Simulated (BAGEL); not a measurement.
# singlet [SiNH4O2]+: a chain of runs

We compute a single-point energy (singlet [SiNH4O2]+, HF/cc-pVDZ), then a single-point energy (doublet SiNH4O2, NEVPT2(3,2)/cc-pVDZ), then a single-point energy (doublet SiNH4O2, CASPT2(3,2)/cc-pVDZ) of H4NO2Si. 

The results are computed with BAGEL 1.2.2.

## Step 1: The system as given

[SiNH4O2]+: 8 atoms, total charge +1, spin state singlet. SMILES of the parent species: `N[Si](O)O`. That shape belongs to the parent species and isn't relaxed for this state. At this shape the atoms don't form one bonded unit as the SMILES string has it.

Bond lengths: N1–Si2 1.700 Å, Si2–O3 1.651 Å, Si2–O4 1.651 Å, N1–H5 1.006 Å, N1–H6 1.006 Å, O4–H8 0.958 Å. Angles: N1–Si2–O3 104.3°, N1–Si2–O4 104.3°, O3–Si2–O4 116.1°, Si2–N1–H5 120.9°, Si2–N1–H6 120.9°, Si2–O4–H8 115.7°, H5–N1–H6 112.9°.

## Step 2: A single-point energy at HF/cc-pVDZ (density fitting with svp-jkfit) (run 1)

Contents of hf.json:

```json
{ "bagel": [

{
  "title": "molecule",
  "basis": "cc-pvdz.json",
  "df_basis": "svp-jkfit",
  "angstrom": "true",
  "geometry": [
    { "atom": "N", "xyz": [      -1.594767,       2.274484,       0.999621 ] },
    { "atom": "Si", "xyz": [      -1.000767,       0.763884,       0.494321 ] },
    { "atom": "O", "xyz": [       0.544833,       0.719184,       1.072921 ] },
    { "atom": "O", "xyz": [      -2.053267,      -0.327216,       1.148221 ] },
    { "atom": "H", "xyz": [      -1.025567,       3.101484,       0.935421 ] },
    { "atom": "H", "xyz": [      -2.580367,       2.474884,       0.980821 ] },
    { "atom": "H", "xyz": [       2.250900,      -0.848000,      -0.280900 ] },
    { "atom": "H", "xyz": [      -2.126167,      -1.163516,       0.686121 ] }
  ]
},

{ "title": "hf", "charge": 1 },

{ "title": "print", "file": "orbitals.molden", "orbitals": "true" }

]}
```

The basis set cc-pVDZ is read from a file made from the Basis Set Exchange's data (not shown).

Started as:

```console
$ BAGEL_NUM_THREADS=1 BAGEL hf.json > hf.out
```

What it wrote:

```text
* using 1 threads per process

  ===============================================================
  ===============================================================

  *** Geometry ***

  { "atom" : "N", "xyz" : [     -3.013673,      4.298152,      1.889010 ] },
  { "atom" : "Si", "xyz" : [     -1.891176,      1.443532,      0.934131 ] },
  { "atom" : "O", "xyz" : [      1.029585,      1.359061,      2.027527 ] },
  { "atom" : "O", "xyz" : [     -3.880112,     -0.618349,      2.169823 ] },
  { "atom" : "H", "xyz" : [     -1.938041,      5.860955,      1.767690 ] },
  { "atom" : "H", "xyz" : [     -4.876187,      4.676853,      1.853483 ] },
  { "atom" : "H", "xyz" : [      4.253585,     -1.602488,     -0.530824 ] },
  { "atom" : "H", "xyz" : [     -4.017873,     -2.198727,      1.296581 ] },

  Number of auxiliary basis functions:      431

  Since a DF basis is specified, we compute 2- and 3-index integrals:
    o Being stored without compression. Storage requirement is 0.022 GB

  Number of basis functions:       80
  Number of electrons      :       41

    * METHOD: MOLECULE                             0.24

  *** RHF ***

  === Nuclear Repulsion ===
   171.8890728659

      * DIIS with orbital gradients will be used.

  === RHF iteration (cc-pvdz.json) ===
      0       -494.44402327          0.02461286           0.06
      1       -493.73629377          0.03896003           0.06
      2       -494.87410785          0.00910957           0.08
      3       -494.94088141          0.00204820           0.06
      4       -494.94701329          0.00101115           0.06
      5       -494.94880123          0.00075170           0.06
      6       -494.94974607          0.00047686           0.10
      7       -494.95035794          0.00018549           0.06
      8       -494.95049862          0.00013628           0.06
      9       -494.95058286          0.00009293           0.07
[... 16 lines of this table left out ...]
     26       -494.95066907          0.00000003           0.05
     27       -494.95066907          0.00000002           0.05
     28       -494.95066907          0.00000001           0.06
     29       -494.95066907          0.00000001           0.04
    * SCF iteration converged.

    * Permanent dipole moment:
           (   -1.688965,     1.336706,     2.670025) a.u.

    * METHOD: HF                                   1.74

    * METHOD: PRINT                                0.01

  ===============================================================
```

Run time: 2.4 s. Hardware: 1 thread of Intel Xeon 6975P-C (Granite Rapids), shared host; peak memory 0.14 GiB.

## Step 3: Doublet neutral SiNH4O2: a single-point energy at NEVPT2(3,2)/cc-pVDZ (density fitting with svp-jkfit) (run 2)

Contents of job.json:

```json
{ "bagel": [

{
  "title": "molecule",
  "basis": "cc-pvdz.json",
  "df_basis": "svp-jkfit",
  "angstrom": true,
  "geometry": [
    { "atom": "N", "xyz": [   -1.594767,    2.274484,    0.999621 ] },
    { "atom": "Si", "xyz": [   -1.000767,    0.763884,    0.494321 ] },
    { "atom": "O", "xyz": [    0.544833,    0.719184,    1.072921 ] },
    { "atom": "O", "xyz": [   -2.053267,   -0.327216,    1.148221 ] },
    { "atom": "H", "xyz": [   -1.025567,    3.101484,    0.935421 ] },
    { "atom": "H", "xyz": [   -2.580367,    2.474884,    0.980821 ] },
    { "atom": "H", "xyz": [    2.250900,   -0.848000,   -0.280900 ] },
    { "atom": "H", "xyz": [   -2.126167,   -1.163516,    0.686121 ] }
  ]
},
{ "title": "hf", "charge": 1 },
{ "title": "casscf", "nstate": 1, "nact": 2, "nclosed": 19, "nspin": 1, "active": [20, 21], "maxiter": 200, "natocc": true },
{
  "title": "nevpt2",
  "nstate": 1,
  "nact": 2,
  "nclosed": 19,
  "nspin": 1,
  "active": [20, 21],
  "maxiter": 200,
  "natocc": true,
  "ncore": 8
},
{ "title": "print", "file": "orbitals.molden", "orbitals": true }

]}
```

The basis set cc-pVDZ is read from a file made from the Basis Set Exchange's data (not shown).

Started as:

```console
$ BAGEL_NUM_THREADS=1 BAGEL job.json > job.out
```

What it wrote:

```text
* using 1 threads per process

  ===============================================================
  ===============================================================

  *** Geometry ***

  { "atom" : "N", "xyz" : [     -3.013673,      4.298152,      1.889010 ] },
  { "atom" : "Si", "xyz" : [     -1.891176,      1.443532,      0.934131 ] },
  { "atom" : "O", "xyz" : [      1.029585,      1.359061,      2.027527 ] },
[... 4 lines of this table left out ...]
  { "atom" : "H", "xyz" : [     -4.017873,     -2.198727,      1.296581 ] },

  Number of auxiliary basis functions:      431

  Since a DF basis is specified, we compute 2- and 3-index integrals:
    o Being stored without compression. Storage requirement is 0.022 GB

[... 18 lines left out ...]
    * SCF iteration converged.
[... 1 line left out ...]
    * Permanent dipole moment:
[... 25 lines left out ...]
     52  0      -495.35439266     9.61e-09      0.18

    * Second-order optimization converged. *

     guess   0:   closed 1.                   open .1

  === FCI iteration ===

      0  0 *    -495.35439266     1.26e-15      0.00

     * ci vector, state   0, <S^2> = 0.7500
       2a     1.0000000000

    * METHOD: CASSCF                              10.59

    * freezing 8 orbitals

  === DF-NEVPT2 calculation ===

    * 3-index integral transformation done
    * assembly done

      NEVPT2 correlation energy:   -0.6106744790      0.12

          (+0)     -0.5602836618
          (+0)'    -0.0001353779
          (+1)     -0.0011323090
          (+1)'    -0.0000000000
          (+2)      0.0000000000
          (-1)     -0.0440270269
          (-1)'    -0.0000002185
          (-2)     -0.0050958849

      NEVPT2 total energy:       -495.9650671412

    * METHOD: NEVPT2                               0.20

    * METHOD: PRINT                                0.01

  ===============================================================
```

It took 13 s on 1 thread of Intel Xeon 6975P-C (Granite Rapids), shared host; peak memory 0.14 GiB.

## Step 4: Doublet neutral SiNH4O2: a single-point energy at CASPT2(3,2)/cc-pVDZ (density fitting with svp-jkfit) (run 3)

Contents of calc.json:

```json
{ "bagel" : [

{
  "title" : "molecule",
  "basis" : "cc-pvdz.json",
  "df_basis" : "svp-jkfit",
  "angstrom" : true,
  "geometry" : [
    { "atom" : "N", "xyz" : [      -1.594767,       2.274484,       0.999621 ] },
    { "atom" : "Si", "xyz" : [      -1.000767,       0.763884,       0.494321 ] },
    { "atom" : "O", "xyz" : [       0.544833,       0.719184,       1.072921 ] },
    { "atom" : "O", "xyz" : [      -2.053267,      -0.327216,       1.148221 ] },
    { "atom" : "H", "xyz" : [      -1.025567,       3.101484,       0.935421 ] },
    { "atom" : "H", "xyz" : [      -2.580367,       2.474884,       0.980821 ] },
    { "atom" : "H", "xyz" : [       2.250900,      -0.848000,      -0.280900 ] },
    { "atom" : "H", "xyz" : [      -2.126167,      -1.163516,       0.686121 ] }
  ]
},

{
  "title" : "hf",
  "charge" : 1
},

{
  "title" : "casscf",
  "nstate" : 1,
  "nact" : 2,
  "nclosed" : 19,
  "nspin" : 1,
  "active" : [20, 21],
  "maxiter" : 200,
  "natocc" : true
},

{
  "title" : "print",
  "file" : "orbitals.molden",
  "orbitals" : true
},

{
  "title" : "smith",
  "method" : "caspt2",
  "ms" : true,
  "xms" : true,
  "sssr" : true,
  "shift" : 0.2,
  "shift_imag" : true,
  "ncore" : 8
}

]}
```

The basis set cc-pVDZ is read from a file made from the Basis Set Exchange's data (not shown).

Started as:

```console
$ BAGEL_NUM_THREADS=1 BAGEL calc.json > calc.out
```

What it wrote:

```text
* using 1 threads per process

  ===============================================================
  ===============================================================

  *** Geometry ***

  { "atom" : "N", "xyz" : [     -3.013673,      4.298152,      1.889010 ] },
  { "atom" : "Si", "xyz" : [     -1.891176,      1.443532,      0.934131 ] },
  { "atom" : "O", "xyz" : [      1.029585,      1.359061,      2.027527 ] },
[... 4 lines of this table left out ...]
  { "atom" : "H", "xyz" : [     -4.017873,     -2.198727,      1.296581 ] },

  Number of auxiliary basis functions:      431

  Since a DF basis is specified, we compute 2- and 3-index integrals:
    o Being stored without compression. Storage requirement is 0.022 GB

[... 18 lines left out ...]
    * SCF iteration converged.
[... 1 line left out ...]
    * Permanent dipole moment:
[... 27 lines left out ...]
    * Second-order optimization converged. *
[... 7 lines left out ...]
     * ci vector, state   0, <S^2> = 0.7500
[... 15 lines left out ...]
    * Zeroth order energy : state  0       -5.6355142092
[... 4 lines left out ...]
       #      aibj      arbs      arbi      airj      risj      airs      arst      rist         Etot      error   time
[... 2 lines left out ...]
       0  -0.55728  -0.00546  -0.04444  -0.00140   0.00000  -0.00014  -0.00000  -0.00000   -0.6087161  0.0006226   0.08
       1  -0.55735  -0.00547  -0.04446  -0.00140   0.00000  -0.00014  -0.00000   0.00000   -0.6088230  0.0000211   0.06
       2  -0.55735  -0.00547  -0.04446  -0.00140   0.00000  -0.00014  -0.00000  -0.00000   -0.6088233  0.0000026   0.06
       3  -0.55735  -0.00547  -0.04446  -0.00140   0.00000  -0.00014  -0.00000  -0.00000   -0.6088233  0.0000004   0.07

      ------------------------------------------------------------------------------------------------------------------

    * CASPT2 energy : state  0     -495.9665541107
        w/o shift correction       -495.9632159436
        reference weight              0.8397264740

    * METHOD: SMITH                                0.43

  ===============================================================
```

Wall time 12 s (1 thread of Intel Xeon 6975P-C (Granite Rapids), shared host); peak memory 0.15 GiB.

## Step 5: Summary of results

```
                                    quantity          value
             run 1, HF/cc-pVDZ: total energy  -494.95067 Eh
              run 1, HF/cc-pVDZ: HOMO energy      -15.68 eV
              run 1, HF/cc-pVDZ: LUMO energy       -9.17 eV
            run 1, HF/cc-pVDZ: HOMO–LUMO gap        6.51 eV
doublet neutral SiNH4O2, run 2: total energy  -495.96507 Eh
doublet neutral SiNH4O2, run 3: total energy  -495.96655 Eh
```
